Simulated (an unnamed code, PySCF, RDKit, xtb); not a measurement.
# C3H7FMg: ranking a sample of isomers

A sample of isomers of C3H7FMg is drawn. Aim: find which of them has the lowest free energy at 298.15 K, then its properties. The sample is small against all isomers, and the most stable one of this formula need not be in it. One structure proposed beforehand is put among the starts (marked given), to see whether the search confirms or beats it.

The funnel: GFN2-xTB relaxations, single points with a density functional, relaxations at PBE0-D4/def2-SVP, harmonic vibrations, and a last energy at a higher level. All values are calculated.

1 further run of the same task is left out (set aside as unsound or not needed).

## Step 1: Drawing up candidates

Isomers were drawn by moving bonds and hydrogen atoms under normal valences; this is a sample, not all of them. O–O, O–halogen and N–halogen bonds and N–N–N chains are not drawn. That gives 1 candidate.

| label | SMILES | spin |
| --- | --- | --- |
| c331 | C[CH](C)[Mg][F] | singlet |

Candidates are built by distance geometry, with a force field where one applies, in up to four conformers (letters a to d). 6 more come from a given structure, shaken or with two atoms exchanged.

## Step 2: First filter: tight binding

All 8 starts are relaxed the same way. One of them, c932 (given structure with two atoms exchanged), in full:

File start.xyz:

```xyz
12
c932
C     -1.063900    -0.731800     0.572900
C      0.132600     0.171100     0.414400
C      1.219700    -0.577000    -0.312500
F     -0.287600     1.951800    -0.735600
Mg    -0.811200     3.535200    -1.789900
H     -1.902600    -0.085900     1.074800
H     -0.862500    -1.593000     1.164400
H     -1.450400    -0.968900    -0.446400
H      0.491100     0.510000     1.462500
H      2.140500     0.084600    -0.369500
H      0.912300    -0.875200    -1.295300
H      1.559000    -1.476000     0.294200
```

On the command line:

```console
$ xtb start.xyz --gfn 2 --opt
```

Output, shortened:

```text
* xtb version 6.7.1
[...]
          :  # basis functions                  33          :
[...]
          :  # electrons                        28          :
[...]
          :  Hamiltonian                  GFN2-xTB          :
[...]
          :  net charge                          0          :
          :  unpaired electrons                  0          :
[...]
   *** convergence criteria satisfied after 19 iterations ***
[...]
   *** GEOMETRY OPTIMIZATION CONVERGED AFTER 14 ITERATIONS ***
[...]
   *** convergence criteria satisfied after 3 iterations ***
[...]
         ::                     SUMMARY                     ::
         :::::::::::::::::::::::::::::::::::::::::::::::::::::
         :: total energy             -15.242921104862 Eh    ::
         :: gradient norm              0.000726354788 Eh/a0 ::
         :: HOMO-LUMO gap              0.347037891531 eV    ::
         ::.................................................::
         :: SCC energy               -15.403919623784 Eh    ::
         :: -> isotropic ES            0.048543442964 Eh    ::
         :: -> anisotropic ES          0.006128070953 Eh    ::
         :: -> anisotropic XC          0.006717960369 Eh    ::
         :: -> dispersion             -0.006301472905 Eh    ::
         :: repulsion energy           0.160998518922 Eh    ::
         :: add. restraining           0.000000000000 Eh    ::
         :: total charge              -0.000000000000 e     ::
         :::::::::::::::::::::::::::::::::::::::::::::::::::::
[...]
        14        1.9976           -0.2749279              -7.4812 (HOMO)
        15        0.0024           -0.2621745              -7.1341 (LUMO)
[...]
          | TOTAL ENERGY              -15.242921104862 Eh   |
          | GRADIENT NORM               0.000726354788 Eh/α |
          | HOMO-LUMO GAP               0.347037891531 eV   |
           -------------------------------------------------
[...]
```

## Step 3: The minima found

8 of the 8 relaxations converged; 3 ended on a minimum already found. 5 distinct structures remain:

| label | start | SMILES after | spin | energy (kcal/mol) | note |
| --- | --- | --- | --- | --- | --- |
| c378 | altered | C[CH](C)[Mg][F] | singlet | 0.0 |  |
| c166 | altered | [CH3][CH][CH][F][MgH2] ‡ | singlet | 38.5 |  |
| c932 | altered | [CH3][CH][CH3].[F][Mg] ‡ | singlet | 46.6 | fell apart |
| c089 | altered | [CH2]CC.[F][Mg] | triplet | 50.7 | fell apart |
| c652 | altered | [CH2][CH][Mg]([CH2])[F].[H][H] ‡ | triplet | 148.9 | loosely bound |

‡ marks the bonded skeleton alone, with all bonds drawn single: no Lewis structure was assigned that passes a check against the bond lengths.

GFN2-xTB has no spin polarisation, so it can't rank spin states and is rough for open shells.

## Step 4: Screening with a density functional

A choice of the minima (the low ones first, few conformers of a pattern, up to a cap) and the lowest that fell apart get a single point at r2SCAN-D4/def2-SVP on the tight-binding geometry, and one at HF/STO-3G for comparison. The lowest singlets are also tried as triplets at the same geometry (label ending in t). The first, c378:

File input.yaml:

```yaml
crystal:
  periodic: [false, false, false]
  atoms:
    - {symbol: C, position_ang: [-1.052169, -0.538002, 0.427131]}
    - {symbol: C, position_ang: [0.235891, 0.247642, 0.545133]}
    - {symbol: C, position_ang: [1.295188, -0.293428, -0.390705]}
    - {symbol: F, position_ang: [-0.735602, 2.179487, -1.750178]}
    - {symbol: Mg, position_ang: [-0.194950, 2.202519, -0.102044]}
    - {symbol: H, position_ang: [-1.803055, -0.181552, 1.134691]}
    - {symbol: H, position_ang: [-0.870939, -1.597694, 0.627947]}
    - {symbol: H, position_ang: [-1.453332, -0.451247, -0.584342]}
    - {symbol: H, position_ang: [0.596601, 0.230246, 1.575966]}
    - {symbol: H, position_ang: [2.243159, 0.235331, -0.268553]}
    - {symbol: H, position_ang: [0.967311, -0.192127, -1.427024]}
    - {symbol: H, position_ang: [1.468955, -1.355108, -0.194184]}
basis:
  gaussian:
    orbitals: def2-SVP
hamiltonian:
  xc: {name: r2SCAN}
  dispersion: d4
scf:
  lower_state_search: off
output: {orbitals: {seedname: orbitals}}
```

On the command line:

```console
$ dft run input.yaml --threads 2 --pin off --max-ram 5220MiB --events-out events.jsonl --progress --plain --runs-dir runs
```

Output, shortened:

```text
Warning: RAYON_NUM_THREADS=2 ignored (pool sized by the plan → 2); use --threads N
Functional definition: r2SCAN
  name "r2SCAN"
[...]
1207 factors; their error is unknown
[...]
mean field -11377.03131920 eV, -418.0981893520 hartree, gradient 3.2e-6 eV, S^2 0.000000; 0 other end points of the search recorded, 0 dependent functions left out
reference -11377.03133724 eV, -418.0981900149 hartree; 23, 23 occupied and 86, 86 virtual orbitals, 1207 factors
Total energy: -11377.08574887 eV, -418.1001896053 hartree
Checks for a lower state left out: stability, starts, cluster_reference, orbital_swaps, neighbouring_geometries, increment
```

It took 2.4 s on 2 threads of Arm Neoverse V1, shared host.

Relative energies in kcal/mol, each column from its lowest structure that stays in one piece:

| label | SMILES | spin | GFN2-xTB | HF/STO-3G | r2SCAN-D4/def2-SVP |
| --- | --- | --- | --- | --- | --- |
| c378 | C[CH](C)[Mg][F] | singlet | 0.0 | 0.0 | 0.0 |
| c932 | [CH3][CH][CH3].[F][Mg] ‡ | singlet | 46.6 | 161.0 | 44.4 |
| c378t | C[CH](C)[Mg][F] | triplet | – | – | 47.4 |
| c166 | [CH3][CH][CH][F][MgH2] ‡ | singlet | 38.5 | 61.5 | 62.0 |
| c652 | [CH2][CH][Mg]([CH2])[F].[H][H] ‡ | triplet | 148.9 | 141.9 | 113.5 |
| c166t | [CH3][CH][CH][F][MgH2] ‡ | triplet | – | – | 161.1 |

‡ marks the bonded skeleton alone, with all bonds drawn single: no Lewis structure was assigned that passes a check against the bond lengths.

## Step 5: Relaxing the best candidates

3 candidates are relaxed at PBE0-D4/def2-SVP (chosen among the lowest in one piece, with other spins of them). The first, c378:

input.yaml: that of step 4 with these lines changed.

```diff
@@ -16,9 +16,5 @@
 basis:
-  gaussian:
-    orbitals: def2-SVP
-hamiltonian:
-  xc: {name: r2SCAN}
-  dispersion: d4
-scf:
-  lower_state_search: off
-output: {orbitals: {seedname: orbitals}}
+  gaussian: {orbitals: def2-SVP}
+hamiltonian: {xc: pbe0, dispersion: d4}
+scf: {lower_state_search: off}
+relax: {f_tol: 0.003}
```

On the command line:

```console
$ dft run input.yaml --threads 2 --pin off --max-ram 5220MiB --events-out events.jsonl --progress --plain --runs-dir runs
```

Output, shortened:

```text
Warning: RAYON_NUM_THREADS=2 ignored (pool sized by the plan → 2); use --threads N
[...]
Functional definition: PBE0
  name "PBE0"
[...]
1172 factors; integrals over basis functions are off by at most 3.3e-4 eV
[...]
mean field -11371.55214862 eV, -417.8968335469 hartree, gradient 6.0e-6 eV, S^2 0.000000; 0 other end points of the search recorded, 0 dependent functions left out
[...]
Atom 8 at     0.486094     0.525552     1.344125 Å, force     0.000079    -0.000100     0.000201 eV/Å
Atom 9 at     2.241771     0.174447    -0.402221 Å, force     0.000083    -0.000114    -0.000014 eV/Å
Atom 10 at     1.097353    -0.737416    -1.405629 Å, force    -0.000146     0.000154     0.000199 eV/Å
Atom 11 at     1.613471    -1.387765     0.155544 Å, force    -0.000163     0.000244     0.000014 eV/Å
Dipole moment:     0.109726    -0.372055     0.207882 e Å
Checks for a lower state left out: stability, starts, cluster_reference, orbital_swaps, neighbouring_geometries, increment
```

It took 32 s on 2 threads of Arm Neoverse V1, shared host.

Energy change by step (eV): 0.0000, -0.2517, -0.3824, -0.4675, -0.5244, -0.5959, -0.6438, -0.6674, -0.6812, -0.6881, -0.6901, -0.6901, -0.6902, -0.6902.

After the run. Bond lengths: C1–C2 1.529 Å, C2–C3 1.529 Å, C2–Mg5 2.111 Å, F4–Mg5 1.768 Å, C1–H6 1.103 Å, C1–H7 1.108 Å, C1–H8 1.104 Å, C2–H9 1.107 Å, C3–H10 1.103 Å, C3–H11 1.104 Å, C3–H12 1.108 Å. Some angles: C1–C2–C3 111.2°, C1–C2–Mg5 112.3°, C3–C2–Mg5 112.3°, C2–Mg5–F4 179.6°, C1–C2–H9 107.8°, C3–C2–H9 107.8°, Mg5–C2–H9 105.1°, C2–C1–H6 112.8°, C2–C1–H7 111.5°, C2–C1–H8 112.2°.

## Step 6: The relaxed candidates

| label | spin | r2SCAN-D4/def2-SVP (kcal/mol) | PBE0-D4/def2-SVP, relaxed (kcal/mol) | time | note |
| --- | --- | --- | --- | --- | --- |
| c378 | singlet | 0.0 | 0.0 | 32 s |  |
| c378t | triplet | 47.4 | 42.2 | 2.3 min | fell apart (C[CH]C.[F][Mg]) |
| c166 | singlet | 62.0 | 72.6 | 87 s |  |

c378: Bond lengths: C1–C2 1.529 Å, C2–C3 1.529 Å, C2–Mg5 2.111 Å, F4–Mg5 1.768 Å, C1–H6 1.103 Å, C1–H7 1.108 Å, C1–H8 1.104 Å, C2–H9 1.107 Å, C3–H10 1.103 Å, C3–H11 1.104 Å, C3–H12 1.108 Å. Some angles: C1–C2–C3 111.2°, C1–C2–Mg5 112.3°, C3–C2–Mg5 112.3°, C2–Mg5–F4 179.6°, C1–C2–H9 107.8°, C3–C2–H9 107.8°, Mg5–C2–H9 105.1°, C2–C1–H6 112.8°, C2–C1–H7 111.5°, C2–C1–H8 112.2°.

c378t: Bond lengths: C1–C2 1.487 Å, C2–C3 1.485 Å, F4–Mg5 1.788 Å, C1–H6 1.104 Å, C1–H7 1.110 Å, C1–H8 1.103 Å, C2–H9 1.098 Å, C3–H10 1.100 Å, C3–H11 1.104 Å, C3–H12 1.109 Å. Some angles: C1–C2–C3 120.7°, C1–C2–H9 117.9°, C3–C2–H9 118.7°, C2–C1–H6 112.7°, C2–C1–H7 111.1°, C2–C1–H8 111.3°, C2–C3–H10 112.2°, C2–C3–H11 110.5°, C2–C3–H12 111.1°, H6–C1–H7 105.7°.

c166: Bond lengths: C1–C2 1.324 Å, C2–C3 1.490 Å, C1–F4 1.376 Å, F4–Mg5 2.171 Å, C1–H6 1.091 Å, Mg5–H7 1.725 Å, Mg5–H8 1.712 Å, C2–H9 1.095 Å, C3–H10 1.102 Å, C3–H11 1.098 Å, C3–H12 1.102 Å. Some angles: C1–C2–C3 126.4°, C2–C1–F4 120.1°, C1–F4–Mg5 126.9°, C1–C2–H9 114.8°, C3–C2–H9 118.8°, C2–C1–H6 129.1°, F4–C1–H6 110.8°, C2–C3–H10 110.6°, C2–C3–H11 111.9°, C2–C3–H12 110.6°.

## Step 7: Are they minima? Harmonic frequencies

The lowest few in one piece go on as finalists (c378t drops out). Harmonic vibrations at PBE0-D4/def2-SVP test each finalist and give the zero-point energy and the thermal terms. The first, c378:

File input.yaml:

```yaml
crystal:
  periodic: [false, false, false]
  atoms:
    - {symbol: C, position_ang: [-1.038973, -0.691918, 0.456059]}
    - {symbol: C, position_ang: [0.160809, 0.246336, 0.323102]}
    - {symbol: C, position_ang: [1.334105, -0.450911, -0.365882]}
    - {symbol: F, position_ang: [-0.769788, 3.605046, -1.379179]}
    - {symbol: Mg, position_ang: [-0.347160, 2.070826, -0.608533]}
    - {symbol: H, position_ang: [-1.872027, -0.243359, 1.022688]}
    - {symbol: H, position_ang: [-0.766000, -1.629442, 0.979663]}
    - {symbol: H, position_ang: [-1.442597, -0.995330, -0.525898]}
    - {symbol: H, position_ang: [0.486094, 0.525552, 1.344125]}
    - {symbol: H, position_ang: [2.241771, 0.174447, -0.402221]}
    - {symbol: H, position_ang: [1.097353, -0.737416, -1.405629]}
    - {symbol: H, position_ang: [1.613471, -1.387765, 0.155544]}
basis:
  gaussian: {orbitals: def2-SVP}
hamiltonian: {xc: {name: PBE0}, dispersion: d4}
scf: {lower_state_search: "off"}
phonons: {}
```

On the command line:

```console
$ dft run input.yaml --threads 2 --pin off --max-ram 5220MiB --events-out events.jsonl --progress --plain --runs-dir runs
```

Output, shortened:

```text
Warning: RAYON_NUM_THREADS=2 ignored (pool sized by the plan → 2); use --threads N
[... 2 set-up lines as earlier in the session ...]
[...]
1172 factors; integrals over basis functions are off by at most 3.3e-4 eV
[...]
mean field -11372.25686762 eV, -417.9227314926 hartree, gradient 2.5e-6 eV, S^2 0.000000; 0 other end points of the search recorded, 0 dependent functions left out
[...]
Atom 11 at     1.613471    -1.387765     0.155544 Å, force    -0.000170     0.000234     0.000024 eV/Å
Dipole moment:     0.109725    -0.372056     0.207883 e Å
Vibrations: 79.03 93.74 215.30 229.65 255.72 269.29 359.35 454.87 769.32 901.15 910.81 950.27 983.95 1112.81 1163.61 1189.70 1321.06 1383.37 1397.15 1451.59 1467.03 1473.30 1480.78 3001.05 3002.23 3026.03 3080.32 3081.94 3116.27 3116.64 cm⁻¹, zero-point energy 2.562590 eV
Checks for a lower state left out: stability, starts, cluster_reference, orbital_swaps, neighbouring_geometries, increment
```

Wall time 2.3 min (2 threads of Arm Neoverse V1, shared host).

## Step 8: Thermal terms of the finalists

At 298.15 K and 1 atm, ideal gas, rigid rotor and harmonic oscillator:

| label | SMILES | spin | point group | lowest mode (cm⁻¹) | zero-point (kcal/mol) | G − E (kcal/mol) |
| --- | --- | --- | --- | --- | --- | --- |
| c378 | C[CH](C)[Mg][F] | singlet | Cs | 79 | 59.1 | 39.3 |
| c166 | [CH3][CH][CH][F][MgH2] ‡ | singlet | Cs | 37 | 52.7 | 31.9 |

‡ marks the bonded skeleton alone, with all bonds drawn single: no Lewis structure was assigned that passes a check against the bond lengths.

## Step 9: Energies at the top level

Single points at CCSD(T)/def2-SVP + MP2/def2-TZVPP - MP2/def2-SVP on the refined geometries decide the order.

c378, CCSD(T)/def2-SVP:

input.yaml: that of step 7 with these lines changed.

```diff
@@ -16,5 +16,8 @@
 basis:
-  gaussian: {orbitals: def2-SVP}
-hamiltonian: {xc: {name: PBE0}, dispersion: d4}
-scf: {lower_state_search: "off"}
-phonons: {}
+  gaussian:
+    orbitals: def2-SVP
+magnetization:
+  spin_polarized: false
+correlation:
+  method: ccsd_t
+  frozen_orbitals: {C: 1, F: 1, Mg: 1, H: 0}
```

On the command line:

```console
$ dft run input.yaml --threads 2 --pin off --max-ram 5220MiB --events-out events.jsonl --progress --plain --runs-dir runs
```

Output, shortened:

```text
Warning: RAYON_NUM_THREADS=2 ignored (pool sized by the plan → 2); use --threads N
Functional definition: HF
  name "HF"
[...]
1081 factors; integrals over basis functions are off by at most 1.4e-3 eV
[...]
mean field -11334.55101621 eV, -416.5370670111 hartree, gradient 1.5e-6 eV, S^2 0.000000; 0 other end points of the search recorded, 0 dependent functions left out
5 core orbitals not correlated: weight in the atoms' cores, before any rotation towards them, 1.000 or more for the frozen orbitals, at most 0.000 for the correlated occupied ones
reference -11334.55101621 eV, -416.5370670111 hartree; 18, 18 occupied and 86, 86 virtual orbitals, 1081 factors
second order -18.17725052 eV of doubles, -0.00000000 eV of singles
cycle   1  -18.83791022 eV  change   -6.6e-1 eV  update   9.9e-2
[...]
cycle  10  -19.39866146 eV  change   -1.2e-5 eV  update   1.6e-5
perturbative correction -0.49121990 eV, -0.0180519982 hartree
Total energy: -11354.44089756 eV, -417.2680066690 hartree
```

Run time: 17 s. Hardware: 2 threads of Arm Neoverse V1, shared host; peak memory 0.61 GiB.

## Step 10: c378 at MP2/def2-TZVPP

input.yaml: that of step 9 with these lines changed.

```diff
@@ -17,7 +17,5 @@
   gaussian:
-    orbitals: def2-SVP
-magnetization:
-  spin_polarized: false
+    orbitals: def2-TZVPP
 correlation:
-  method: ccsd_t
+  method: mp2
   frozen_orbitals: {C: 1, F: 1, Mg: 1, H: 0}
```

On the command line:

```console
$ dft run input.yaml --threads 2 --pin off --max-ram 5220MiB --events-out events.jsonl --progress --plain --runs-dir runs
```

Output, shortened:

```text
Warning: RAYON_NUM_THREADS=2 ignored (pool sized by the plan → 2); use --threads N
[... 2 set-up lines as earlier in the session ...]
[...]
1583 factors; integrals over basis functions are off by at most 9.5e-4 eV
[...]
mean field -11343.31459901 eV, -416.8591227389 hartree, gradient 3.5e-6 eV, S^2 0.000000; 0 other end points of the search recorded, 0 dependent functions left out
5 core orbitals not correlated: weight in the atoms' cores, before any rotation towards them, 1.000 or more for the frozen orbitals, at most 0.000 for the correlated occupied ones
reference -11343.31459901 eV, -416.8591227389 hartree; 18, 18 occupied and 231, 231 virtual orbitals, 1583 factors
second order -27.01395191 eV of doubles, -0.00000000 eV of singles
Total energy: -11370.32855092 eV, -417.8518671608 hartree
```

Wall time 5.7 s (2 threads of Arm Neoverse V1, shared host); peak memory 0.62 GiB.

## Step 11: c166 at CCSD(T)/def2-SVP

File input.yaml:

```yaml
crystal:
  periodic: [false, false, false]
  atoms:
    - {symbol: C, position_ang: [-0.271797, 0.382386, 0.653701]}
    - {symbol: C, position_ang: [1.010577, 0.711359, 0.630397]}
    - {symbol: C, position_ang: [2.018516, 0.268693, -0.373183]}
    - {symbol: F, position_ang: [-0.790182, -0.446754, -0.314992]}
    - {symbol: Mg, position_ang: [-2.846292, -1.120738, -0.490401]}
    - {symbol: H, position_ang: [-1.045327, 0.679272, 1.363570]}
    - {symbol: H, position_ang: [-3.387769, -0.269192, 0.908488]}
    - {symbol: H, position_ang: [-2.827629, -2.110579, -1.887279]}
    - {symbol: H, position_ang: [1.329522, 1.374140, 1.441099]}
    - {symbol: H, position_ang: [2.466739, 1.137186, -0.881710]}
    - {symbol: H, position_ang: [1.577468, -0.388706, -1.133692]}
    - {symbol: H, position_ang: [2.843176, -0.272166, 0.118001]}
basis:
  gaussian:
    orbitals: def2-SVP
correlation:
  method: ccsd_t
  frozen_orbitals: {C: 1, F: 1, Mg: 1, H: 0}
```

On the command line:

```console
$ dft run input.yaml --threads 2 --pin off --max-ram 5220MiB --events-out events.jsonl --progress --plain --runs-dir runs
```

Output, shortened:

```text
Warning: RAYON_NUM_THREADS=2 ignored (pool sized by the plan → 2); use --threads N
[... 2 set-up lines as earlier in the session ...]
[...]
1074 factors; integrals over basis functions are off by at most 1.2e-3 eV
[...]
mean field -11331.68676993 eV, -416.4318079016 hartree, gradient 9.4e-6 eV, S^2 0.000000; 0 other end points of the search recorded, 0 dependent functions left out
5 core orbitals not correlated: weight in the atoms' cores, before any rotation towards them, 1.000 or more for the frozen orbitals, at most 0.000 for the correlated occupied ones
reference -11331.68676993 eV, -416.4318079016 hartree; 18, 18 occupied and 86, 86 virtual orbitals, 1074 factors
second order -17.66780315 eV of doubles, -0.00000000 eV of singles
cycle   1  -18.48742056 eV  change   -8.2e-1 eV  update   1.0e-1
[...]
cycle   9  -19.14129822 eV  change   -8.9e-6 eV  update   1.7e-5
perturbative correction -0.51686095 eV, -0.0189942896 hartree
Total energy: -11351.34492910 eV, -417.1542319264 hartree
```

Wall time 16 s (2 threads of Arm Neoverse V1, shared host); peak memory 0.61 GiB.

## Step 12: Putting it together

Energies in kcal/mol from c378; G adds the thermal terms to the CCSD(T)/def2-SVP + MP2/def2-TZVPP - MP2/def2-SVP energy. The columns left of the relaxed level are at the tight-binding geometries.

| label | SMILES | spin | GFN2-xTB | HF/STO-3G | r2SCAN-D4/def2-SVP | PBE0-D4/def2-SVP | HF/def2-SVP | MP2/def2-SVP | CCSD(T)/def2-SVP + MP2/def2-TZVPP - MP2/def2-SVP | G | share at equilibrium | T1 |
| --- | --- | --- | --- | --- | --- | --- | --- | --- | --- | --- | --- | --- |
| c378 | C[CH](C)[Mg][F] | singlet | 0.0 | 0.0 | 0.0 | 0.0 | 0.0 | 0.0 | 0.0 | 0.0 | 100.0 % | 0.011 |
| c166 | [CH3][CH][CH][F][MgH2] ‡ | singlet | 38.5 | 61.5 | 62.0 | 72.6 | 66.1 | 77.8 | 74.1 | 66.8 | < 0.1 % | 0.010 |

‡ marks the bonded skeleton alone, with all bonds drawn single: no Lewis structure was assigned that passes a check against the bond lengths.

Lowest found: c378, `C[CH](C)[Mg][F]`, a singlet of point group Cs. Bond lengths: C1–C2 1.529 Å, C2–C3 1.529 Å, C2–Mg5 2.111 Å, F4–Mg5 1.768 Å, C1–H6 1.103 Å, C1–H7 1.108 Å, C1–H8 1.104 Å, C2–H9 1.107 Å, C3–H10 1.103 Å, C3–H11 1.104 Å, C3–H12 1.108 Å. Some angles: C1–C2–C3 111.2°, C1–C2–Mg5 112.3°, C3–C2–Mg5 112.3°, C2–Mg5–F4 179.6°, C1–C2–H9 107.8°, C3–C2–H9 107.8°, Mg5–C2–H9 105.1°, C2–C1–H6 112.8°, C2–C1–H7 111.5°, C2–C1–H8 112.2°.

```xyz
12

C    -1.0390   -0.6919    0.4561
C     0.1608    0.2463    0.3231
C     1.3341   -0.4509   -0.3659
F    -0.7698    3.6050   -1.3792
Mg   -0.3472    2.0708   -0.6085
H    -1.8720   -0.2434    1.0227
H    -0.7660   -1.6294    0.9797
H    -1.4426   -0.9953   -0.5259
H     0.4861    0.5256    1.3441
H     2.2418    0.1744   -0.4022
H     1.0974   -0.7374   -1.4056
H     1.6135   -1.3878    0.1555
```

[end of part 1 of 2]
